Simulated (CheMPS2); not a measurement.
# HOI (SMILES OI), step by step, part 2 of 4

CheMPS2 1.8.12. The steps go on from the part before.

## Step 3: The energy at DMRG/ANO-RCC-MB (ground state) (run 3)

Contents of prepare.py:

```python
import numpy as np
from pyscf import ao2mo, gto, lo, mcscf, scf
from pyscf.tools import fcidump

geom = "mol.xyz"
mol = gto.M(
    atom=geom,
    basis="ano-rcc-mb",
    charge=0,
    verbose=3,
)
print("basis functions: %d" % (mol.nao))
mf = scf.RHF(mol)
mf.conv_tol = 1e-10
mf.max_cycle = 200
mf.kernel()
if not mf.converged:
    mf = mf.newton().run(mf.mo_coeff, mf.mo_occ)
print("E(SCF): %.10f" % (mf.e_tot))
mo = mf.mo_coeff.copy()
for a, b in ((19, 31), (31, 33)):
    if b - a > 1:
        mo[:, a:b] = lo.Boys(mol, mo[:, a:b]).kernel()
mf.mo_coeff = mo
cas = mcscf.CASCI(mf, 14, 24)
h1, ecore = cas.get_h1eff()
fcidump.from_integrals("FCIDUMP", h1, cas.get_h2eff(), 14, 24, nuc=ecore, ms=0)
```

Contents of chemps2.input:

```
FCIDUMP = FCIDUMP
GROUP = 0
MULTIPLICITY = 1
NELECTRONS = 24
IRREP = 0
EXCITATION = 0
SWEEP_STATES = 10, 20, 20
SWEEP_ENERGY_CONV = 1e-04, 1e-04, 1e-06
SWEEP_MAX_SWEEPS = 3, 4, 6
SWEEP_NOISE_PREFAC = 0.05, 0.005, 0.0
SWEEP_DVDSON_RTOL = 3e-05, 3e-05, 3e-06
NOCC = 0
NACT = 14
NVIR = 0
MOLCAS_FIEDLER = TRUE
PRINT_CORR = TRUE
TMP_FOLDER = .
```

Started as:

```bash
$ python prepare.py && chemps2 --file=chemps2.input
```

The program printed:

```text
$ python prepare.py
basis functions: 33
converged SCF energy = -6748.51181905511
E(SCF): -6748.5118190551

$ chemps2 --file=chemps2.input

Running chemps2 version 1.8.12 () with the following options:

   FCIDUMP            = FCIDUMP
   GROUP              = c1
   MULTIPLICITY       = 1
   NELECTRONS         = 24
   IRREP              = A
   EXCITATION         = 0
   SWEEP_STATES       = [ 10 ; 20 ; 20 ]
   SWEEP_ENERGY_CONV  = [ 0.0001 ; 0.0001 ; 1e-06 ]
   SWEEP_MAX_SWEEPS   = [ 3 ; 4 ; 6 ]
   SWEEP_NOISE_PREFAC = [ 0.05 ; 0.005 ; 0 ]
   SWEEP_DVDSON_RTOL  = [ 3e-05 ; 3e-05 ; 3e-06 ]
   NOCC               = [ 0 ]
   NACT               = [ 14 ]
   NVIR               = [ 0 ]
   MOLCAS_2RDM        =
   MOLCAS_3RDM        =
   MOLCAS_F4RDM       =
   MOLCAS_FOCK        =
   MOLCAS_FIEDLER     = TRUE
   MOLCAS_MPS         = FALSE
   MOLCAS_STATE_AVG   = FALSE
   PRINT_CORR         = TRUE
   TMP_FOLDER         = .

CheMPS2::Hamiltonian : Reading FCIDUMP file FCIDUMP
CheMPS2::Hamiltonian : Finished reading FCIDUMP file FCIDUMP
   EdmistonRuedenberg::FiedlerGlobal : Cost function at start = 91.6299394576261
   EdmistonRuedenberg::FiedlerGlobal : Cost function at end   = 26.5331966677748
   EdmistonRuedenberg::FiedlerGlobal : Reordering = [ 3, 2, 0, 4, 1, 9, 10, 11, 12, 6, 8, 7, 5, 13 ].

   CheMPS2: a spin-adapted implementation of DMRG for ab initio quantum chemistry

   Stats: nIt(DAVIDSON) = 18
Energy at sites (12, 13) is -6747.78391090546
   Stats: nIt(DAVIDSON) = 12
Energy at sites (11, 12) is -6748.22821288593
   Stats: nIt(DAVIDSON) = 15
Energy at sites (10, 11) is -6748.30912474867
   Stats: nIt(DAVIDSON) = 17
Energy at sites (9, 10) is -6748.31186869724
   Stats: nIt(DAVIDSON) = 12
Energy at sites (8, 9) is -6748.55784072228
   Stats: nIt(DAVIDSON) = 8
Energy at sites (7, 8) is -6748.5583505516
   Stats: nIt(DAVIDSON) = 8
Energy at sites (6, 7) is -6748.5591192548
   Stats: nIt(DAVIDSON) = 6
Energy at sites (5, 6) is -6748.55985067199
   Stats: nIt(DAVIDSON) = 5
Energy at sites (4, 5) is -6748.5599073798
   Stats: nIt(DAVIDSON) = 4
Energy at sites (3, 4) is -6748.55992930871
   Stats: nIt(DAVIDSON) = 4
Energy at sites (2, 3) is -6748.5600814643
   Stats: nIt(DAVIDSON) = 2
Energy at sites (1, 2) is -6748.56008011663
******************************************************************
***  Information on left sweep 0 of instruction 0:
***     Elapsed wall time        = 0.42981 seconds
***     Minimum energy           = -6748.5600814643
***     Maximum discarded weight = 0
******************************************************************
   Stats: nIt(DAVIDSON) = 1
Energy at sites (0, 1) is -6748.56008011663
   Stats: nIt(DAVIDSON) = 1
Energy at sites (1, 2) is -6748.56008011663
   Stats: nIt(DAVIDSON) = 3
Energy at sites (2, 3) is -6748.56008146434
   Stats: nIt(DAVIDSON) = 3
Energy at sites (3, 4) is -6748.56008448766
   Stats: nIt(DAVIDSON) = 6
Energy at sites (4, 5) is -6748.56018582904
   Stats: nIt(DAVIDSON) = 7
Energy at sites (5, 6) is -6748.56045802187
   Stats: nIt(DAVIDSON) = 8
Energy at sites (6, 7) is -6748.56059971515
   Stats: nIt(DAVIDSON) = 10
Energy at sites (7, 8) is -6748.56072932908
   Stats: nIt(DAVIDSON) = 8
Energy at sites (8, 9) is -6748.56079565792
   Stats: nIt(DAVIDSON) = 9
Energy at sites (9, 10) is -6748.56546158659
   Stats: nIt(DAVIDSON) = 10
Energy at sites (10, 11) is -6748.56650882059
   Stats: nIt(DAVIDSON) = 6
Energy at sites (11, 12) is -6748.5662705132
******************************************************************
***  Information on right sweep 0 of instruction 0:
***     Elapsed wall time        = 0.32665 seconds
***     Minimum energy           = -6748.56650882059
***     Maximum discarded weight = 0.000206176243173993
***     Energy difference with respect to previous leftright sweep = 6748.5662705132
******************************************************************
[... 12 site updates ...]
******************************************************************
***  Information on left sweep 1 of instruction 0:
***     Elapsed wall time        = 0.209543 seconds
***     Minimum energy           = -6748.56650882071
***     Maximum discarded weight = 0.00020596209157506
******************************************************************
[... 12 site updates ...]
******************************************************************
***  Information on right sweep 1 of instruction 0:
***     Elapsed wall time        = 0.193219 seconds
***     Minimum energy           = -6748.56657739851
***     Maximum discarded weight = 0.000204028733472533
***     Energy difference with respect to previous leftright sweep = 7.22612348909024e-05
******************************************************************
***  Information on completed instruction 0:
***     The reduced virtual dimension DSU(2)               = 10
***     The total number of reduced MPS variables          = 586
***     Minimum energy encountered during all instructions = -6748.56657739851
***     Minimum energy encountered during the last sweep   = -6748.56657739851
***     Maximum discarded weight during the last sweep     = 0.000204028733472533
******************************************************************
[... 12 site updates ...]
******************************************************************
***  Information on left sweep 0 of instruction 1:
***     Elapsed wall time        = 0.234751 seconds
***     Minimum energy           = -6748.5667714291
***     Maximum discarded weight = 1.69607476218787e-07
******************************************************************
[... 12 site updates ...]
******************************************************************
***  Information on right sweep 0 of instruction 1:
***     Elapsed wall time        = 0.186956 seconds
***     Minimum energy           = -6748.56678762924
***     Maximum discarded weight = 6.03250288191821e-07
***     Energy difference with respect to previous leftright sweep = 0.000444854803390626
******************************************************************
[... 12 site updates ...]
******************************************************************
***  Information on left sweep 1 of instruction 1:
***     Elapsed wall time        = 0.161955 seconds
***     Minimum energy           = -6748.56678901664
***     Maximum discarded weight = 6.0576029974794e-07
******************************************************************
[... 12 site updates ...]
******************************************************************
***  Information on right sweep 1 of instruction 1:
***     Elapsed wall time        = 0.157383 seconds
***     Minimum energy           = -6748.56678840292
***     Maximum discarded weight = 6.81182165745134e-07
***     Energy difference with respect to previous leftright sweep = 9.26797838474158e-07
******************************************************************
***  Information on completed instruction 1:
***     The reduced virtual dimension DSU(2)               = 20
***     The total number of reduced MPS variables          = 1897
***     Minimum energy encountered during all instructions = -6748.56678901664
***     Minimum energy encountered during the last sweep   = -6748.56678840292
***     Maximum discarded weight during the last sweep     = 6.81182165745134e-07
******************************************************************
[... 12 site updates ...]
******************************************************************
***  Information on left sweep 0 of instruction 2:
***     Elapsed wall time        = 0.226922 seconds
***     Minimum energy           = -6748.56678840031
***     Maximum discarded weight = 6.80351309902174e-07
******************************************************************
[... 12 site updates ...]
******************************************************************
***  Information on right sweep 0 of instruction 2:
***     Elapsed wall time        = 0.218656 seconds
***     Minimum energy           = -6748.56678838976
***     Maximum discarded weight = 6.66603328929928e-07
***     Energy difference with respect to previous leftright sweep = 1.81034920387901e-08
******************************************************************
***  Information on completed instruction 2:
***     The reduced virtual dimension DSU(2)               = 20
***     The total number of reduced MPS variables          = 1897
***     Minimum energy encountered during all instructions = -6748.56678901664
***     Minimum energy encountered during the last sweep   = -6748.56678838976
***     Maximum discarded weight during the last sweep     = 6.66603328929928e-07
******************************************************************
********************************************
***  2-RDM and Correlations calculation  ***
********************************************
   N(N-1)                     = 552
   Double trace of DMRG 2-RDM = 551.999999999999
   Econst + 0.5 * trace(2DM-A * Ham) = -6748.56678672055
   NOON of irrep A = [ 1.99999934237927 , 1.99999933797348 , 1.99999679518046 , 1.9999967255258 , 1.99999458014132 , 1.99922268085463 , 1.99874631168219 , 1.9981250209868 , 1.99737304337787 , 1.99668978946993 , 1.97540037420544 , 1.95516321269725 , 0.0528420437036839 , 0.0264507418218432 ].
   Single-orbital entropies (Hamiltonian index order is used!) = [ 0.002809380947709 , 0.00133103368933819 , 0.000894699897063156 , 0.00138121782173672 , 0.0018819310656916 , 0.0915885681933145 , 0.135483319521961 , 0.025917235052135 , 0.0259168080449197 , 0.0114955208347414 , 0.0133718958322515 , 0.0133332603018321 , 0.155024531573577 , 0.0975240710320135 ].
   Idistance(0) = 0.583593371220801
   Idistance(1) = 1.15730731938943
   Idistance(2) = 3.59419803376886
***************************************************
***  Timing information 2-RDM and Correlations  ***
***************************************************
***     Elapsed wall time        = 0.154911 seconds
***************************************************
--------------------------------------------------------
Spin correlation function = 4 * ( < S_i^z S_j^z > - < S_i^z > * < S_j^z > )
Hamiltonian index order is used!

   Columns 1 to 8

    0.000275   -0.000000   -0.000000   -0.000000   -0.000000   -0.000012   -0.000173   -0.000003
   -0.000000    0.000114   -0.000000   -0.000005   -0.000000   -0.000002   -0.000008   -0.000000
   -0.000000   -0.000000    0.000074   -0.000000   -0.000006   -0.000001   -0.000002   -0.000002
   -0.000000   -0.000005   -0.000000    0.000123   -0.000000   -0.000004   -0.000002   -0.000000
   -0.000000   -0.000000   -0.000006   -0.000000    0.000170   -0.000001   -0.000009   -0.000012
   -0.000012   -0.000002   -0.000001   -0.000004   -0.000001    0.005973   -0.002155   -0.000389
[... 6 lines of this table left out ...]
   -0.000036   -0.000006   -0.000003   -0.000012   -0.000001    0.001189   -0.004274   -0.000273
    0.000008   -0.000000    0.000000   -0.000001   -0.000000   -0.004102    0.001191   -0.000119

   Columns 9 to 14

   -0.000005   -0.000012   -0.000027   -0.000015   -0.000036    0.000008
   -0.000004   -0.000036   -0.000053   -0.000000   -0.000006   -0.000000
   -0.000002   -0.000008   -0.000018   -0.000033   -0.000003    0.000000
   -0.000002   -0.000061   -0.000030   -0.000004   -0.000012   -0.000001
   -0.000004   -0.000008   -0.000028   -0.000101   -0.000001   -0.000000
   -0.000389   -0.000052   -0.000028   -0.000027    0.001189   -0.004102
[... 6 lines of this table left out ...]
   -0.000273   -0.000293    0.000001    0.000001    0.006494   -0.002515
   -0.000119   -0.000026   -0.000039   -0.000039   -0.002515    0.005761

--------------------------------------------------------
Spin-flip correlation function = < S_i^+ S_j^- > + < S_i^- S_j^+ >
Hamiltonian index order is used!

   Columns 1 to 8

    0.000275   -0.000000   -0.000000   -0.000000   -0.000000   -0.000012   -0.000173   -0.000003
   -0.000000    0.000114   -0.000000   -0.000005   -0.000000   -0.000002   -0.000008   -0.000000
   -0.000000   -0.000000    0.000074   -0.000000   -0.000006   -0.000001   -0.000002   -0.000002
   -0.000000   -0.000005   -0.000000    0.000123   -0.000000   -0.000004   -0.000002   -0.000000
   -0.000000   -0.000000   -0.000006   -0.000000    0.000170   -0.000001   -0.000009   -0.000012
   -0.000012   -0.000002   -0.000001   -0.000004   -0.000001    0.005973   -0.002155   -0.000389
[... 6 lines of this table left out ...]
   -0.000036   -0.000006   -0.000003   -0.000012   -0.000001    0.001189   -0.004274   -0.000273
    0.000008   -0.000000    0.000000   -0.000001   -0.000000   -0.004102    0.001191   -0.000119

   Columns 9 to 14

   -0.000005   -0.000012   -0.000027   -0.000015   -0.000036    0.000008
   -0.000004   -0.000036   -0.000053   -0.000000   -0.000006   -0.000000
   -0.000002   -0.000008   -0.000018   -0.000033   -0.000003    0.000000
   -0.000002   -0.000061   -0.000030   -0.000004   -0.000012   -0.000001
   -0.000004   -0.000008   -0.000028   -0.000101   -0.000001   -0.000000
   -0.000389   -0.000052   -0.000028   -0.000027    0.001189   -0.004102
[... 6 lines of this table left out ...]
   -0.000273   -0.000293    0.000001    0.000001    0.006494   -0.002515
   -0.000119   -0.000026   -0.000039   -0.000039   -0.002515    0.005761

--------------------------------------------------------
Density correlation function = < n_i n_j > - < n_i > * < n_j >
Hamiltonian index order is used!

   Columns 1 to 8

    0.000302    0.000000    0.000000   -0.000000    0.000000    0.000039    0.000162    0.000003
    0.000000    0.000146    0.000000    0.000005    0.000000    0.000004    0.000003    0.000001
    0.000000    0.000000    0.000094    0.000000    0.000006    0.000003   -0.000001    0.000002
   -0.000000    0.000005    0.000000    0.000144    0.000000    0.000012   -0.000003    0.000002
    0.000000    0.000000    0.000006    0.000000    0.000207    0.000002    0.000002    0.000012
    0.000039    0.000004    0.000003    0.000012    0.000002    0.041075    0.004686    0.000393
[... 6 lines of this table left out ...]
   -0.000515   -0.000241   -0.000158   -0.000235   -0.000359   -0.005813   -0.072372   -0.005432
   -0.000049   -0.000012   -0.000006   -0.000024   -0.000009   -0.041172   -0.005407   -0.002529

   Columns 9 to 14

    0.000005    0.000012    0.000026    0.000015   -0.000515   -0.000049
    0.000005    0.000035    0.000053   -0.000000   -0.000241   -0.000012
    0.000002    0.000008    0.000018    0.000033   -0.000158   -0.000006
    0.000004    0.000060    0.000030    0.000004   -0.000235   -0.000024
    0.000003    0.000008    0.000028    0.000100   -0.000359   -0.000009
    0.000393    0.000252    0.000063    0.000062   -0.005813   -0.041172
[... 6 lines of this table left out ...]
   -0.005432   -0.003594   -0.004647   -0.004646    0.097764    0.005681
   -0.002529   -0.000448   -0.000208   -0.000206    0.005681    0.046919

--------------------------------------------------------
Singlet diradical correlation function = < d_i,up d_j,down > + < d_i,down d_j,up > - < d_i,up > * < d_j,down > - < d_i,down > * < d_j,up >
Hamiltonian index order is used!

   Columns 1 to 8

   -0.000000    0.000000    0.000000   -0.000000    0.000000    0.000024    0.000172    0.000003
    0.000000   -0.000000    0.000000    0.000005    0.000000    0.000003    0.000008    0.000001
    0.000000    0.000000   -0.000000    0.000000    0.000006    0.000002    0.000001    0.000002
   -0.000000    0.000005    0.000000   -0.000000    0.000000    0.000008    0.000001    0.000001
    0.000000    0.000000    0.000006    0.000000   -0.000000    0.000002    0.000009    0.000012
    0.000024    0.000003    0.000002    0.000008    0.000002   -0.000018    0.003341    0.000397
[... 6 lines of this table left out ...]
    0.000039    0.000007    0.000003    0.000013    0.000003    0.001735    0.004589    0.000473
    0.000018    0.000004    0.000002    0.000008    0.000003    0.004415    0.001657    0.000311

   Columns 9 to 14

    0.000005    0.000012    0.000027    0.000015    0.000039    0.000018
    0.000004    0.000036    0.000053    0.000000    0.000007    0.000004
    0.000002    0.000008    0.000018    0.000033    0.000003    0.000002
    0.000003    0.000061    0.000030    0.000004    0.000013    0.000008
    0.000004    0.000008    0.000028    0.000101    0.000003    0.000003
    0.000397    0.000144    0.000035    0.000034    0.001735    0.004415
[... 6 lines of this table left out ...]
    0.000473    0.000301    0.000058    0.000058   -0.000021    0.003964
    0.000311    0.000152    0.000081    0.000080    0.003964   -0.000017

--------------------------------------------------------
Two-orbital mutual information = 0.5 * ( s1(i) + s1(j) - s2(i,j) ) * ( 1 - delta(i,j) )
Hamiltonian index order is used!

   Columns 1 to 8

    0           0.000012    0.000009    0.000004    0.000010    0.000082    0.000968    0.000165
    0.000012    0           0.000005    0.000086    0.000007    0.000013    0.000067    0.000017
    0.000009    0.000005    0           0.000006    0.000077    0.000005    0.000034    0.000016
    0.000004    0.000086    0.000006    0           0.000006    0.000032    0.000028    0.000011
    0.000010    0.000007    0.000077    0.000006    0           0.000005    0.000083    0.000081
    0.000082    0.000013    0.000005    0.000032    0.000005    0           0.011263    0.001964
[... 6 lines of this table left out ...]
    0.000588    0.000269    0.000176    0.000260    0.000383    0.012915    0.095471    0.007315
    0.000058    0.000008    0.000004    0.000020    0.000005    0.065039    0.011185    0.003321

   Columns 9 to 14

    0.000148    0.000130    0.000252    0.000178    0.000588    0.000058
    0.000046    0.000221    0.000336    0.000026    0.000269    0.000008
    0.000027    0.000066    0.000116    0.000207    0.000176    0.000004
    0.000024    0.000360    0.000180    0.000038    0.000260    0.000020
    0.000027    0.000067    0.000174    0.000607    0.000383    0.000005
    0.001978    0.000648    0.000240    0.000235    0.012915    0.065039
[... 6 lines of this table left out ...]
    0.007267    0.005628    0.006317    0.006319    0           0.016197
    0.003303    0.000652    0.000207    0.000206    0.016197    0

--------------------------------------------------------
```

It took 6.2 s on 1 thread of Arm Neoverse V1, shared host; peak memory 0.12 GiB.

Runs 4 to 11 aren't shown in full; the table further down has their settings and results.

[end of part 2 of 4]
